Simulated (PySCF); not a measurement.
**AlF3 (SMILES [F][Al]([F])[F]) at QCISD(T)/STO-3G**

What is the energy change on altering one bond length of AlF3 at QCISD(T)/STO-3G? The job is set up through a Python script.

The calculation is run with PySCF 2.14.0.

10 further runs of the same task are left out: 2 that didn't finish, 8 set aside as unsound or not needed.

## (1) The molecule

AlF3: 4 atoms, total charge 0, spin state singlet. SMILES: `[F][Al]([F])[F]`. The shape comes from GFN2-xTB, which is rough for such elements, and wasn't checked as a minimum.

Bond lengths: Al1–F2 1.631 Å, Al1–F3 1.631 Å, Al1–F4 1.631 Å. Angles: F2–Al1–F3 120.0°, F2–Al1–F4 120.0°, F3–Al1–F4 120.0°.

## (2) A single-point energy at QCISD(T)/STO-3G

The input, run.py:

```python
from pyscf import gto, scf, cc

mol = gto.M(
    atom='''
Al    -0.000200    -0.000290    -0.001260
F      1.630840    -0.027090     0.013490
F     -0.791540     1.425990    -0.016640
F     -0.839100    -1.398610     0.004400
''',
    basis='sto-3g',
    spin=0,
    charge=0,
    verbose=3,
    max_memory=1860,
)

mf = scf.RHF(mol)
mf.conv_tol = 1e-10
mf.kernel()
if not mf.converged:
    mf = mf.newton().run(mf.mo_coeff, mf.mo_occ)

mycc = cc.QCISD(mf, frozen=8)
mycc.kernel()
e_t = mycc.qcisd_t()
etot = mycc.e_tot + e_t
print('E(%s) = %.9f' % ('QCISD(T)', etot))
```

Command:

```
$ OMP_NUM_THREADS=1 python run.py
```

Standard output:

```text
converged SCF energy = -533.247577708064
E(QCISD) = -533.3324957865152  E_corr = -0.08491807845114538
QCISD(T) correction = -0.0063897886372317
E(QCISD(T)) = -533.338885575
```

Wall time 0.62 s (1 thread of Arm Neoverse V2, shared host); peak memory 0.1 GiB.

## (3) The distorted shape at the same level

The input, job.py:

```python
from pyscf import gto, scf, cc

mol = gto.M(
    atom='''
Al     1.267849     2.113396    -0.010938
F      4.350068     2.062751     0.016936
F     -0.227566     4.808675    -0.040002
F     -1.585669    -2.642990     0.008315
''',
    max_memory=1860,
    verbose=3,
    basis='sto-3g',
    unit='bohr',
)

mf = scf.RHF(mol)
mf.conv_tol = 1e-10
mf.kernel()
if not mf.converged:
    mf = mf.newton().run(mf.mo_coeff, mf.mo_occ)

mycc = cc.QCISD(mf, frozen=8)
mycc.kernel()
e_t = mycc.qcisd_t()
e_tot = mycc.e_tot + e_t
print('E(%s) = %.9f' % ('QCISD(T)', e_tot))
```

Command:

```
$ OMP_NUM_THREADS=1 python job.py
```

Standard output:

```text
converged SCF energy = -532.932543482096
E(QCISD) = -533.1514612833529  E_corr = -0.2189178012571794
QCISD(T) correction = -0.0154374601932001
E(QCISD(T)) = -533.166898744
```

It took 0.79 s on 1 thread of Arm Neoverse V2, shared host; peak memory 0.1 GiB.

## (4) What came out

Level: QCISD(T)/STO-3G, 8 core orbitals frozen.

| quantity | value |
| --- | --- |
| first shape: total energy | -533.33889 Eh |
| first shape: dipole moment (Hartree–Fock density) | 0.01 D |
| first shape: HOMO energy (Hartree–Fock orbitals) | -10.28 eV |
| first shape: LUMO energy (Hartree–Fock orbitals) | 10.03 eV |
| first shape: HOMO–LUMO gap (Hartree–Fock orbitals) | 20.31 eV |
| first shape: correlation energy (8 core orbitals frozen) | -91.3 mEh |
| first shape: (T) correction | -6.39 mEh |
| first shape: T1 diagnostic | 0.016 |
| distorted shape: total energy | -533.16690 Eh |
| distorted shape: dipole moment (Hartree–Fock density) | 2.27 D |
| distorted shape: HOMO energy (Hartree–Fock orbitals) | -4.08 eV |
| distorted shape: LUMO energy (Hartree–Fock orbitals) | 3.74 eV |
| distorted shape: HOMO–LUMO gap (Hartree–Fock orbitals) | 7.82 eV |
| distorted shape: correlation energy (8 core orbitals frozen) | -234.4 mEh |
| distorted shape: (T) correction | -15.44 mEh |
| distorted shape: T1 diagnostic | 0.048 |
| energy change with the Al1–F4 bond stretched from 1.631 to 2.935 Å | 4.680 eV |

With the Al1–F4 bond stretched from 1.631 to 2.935 Å the energy rises by 4.68 eV (452 kJ/mol). The first shape isn't relaxed at this level, so the change isn't measured from a minimum. The minimal basis adds a large error of its own. The triples (first shape) make up 7.0 % of the correlation energy. The T1 diagnostic (distorted shape) of 0.048 is above the customary mark for such species, so a single reference may not serve. The triples (distorted shape) make up 6.6 % of the correlation energy.
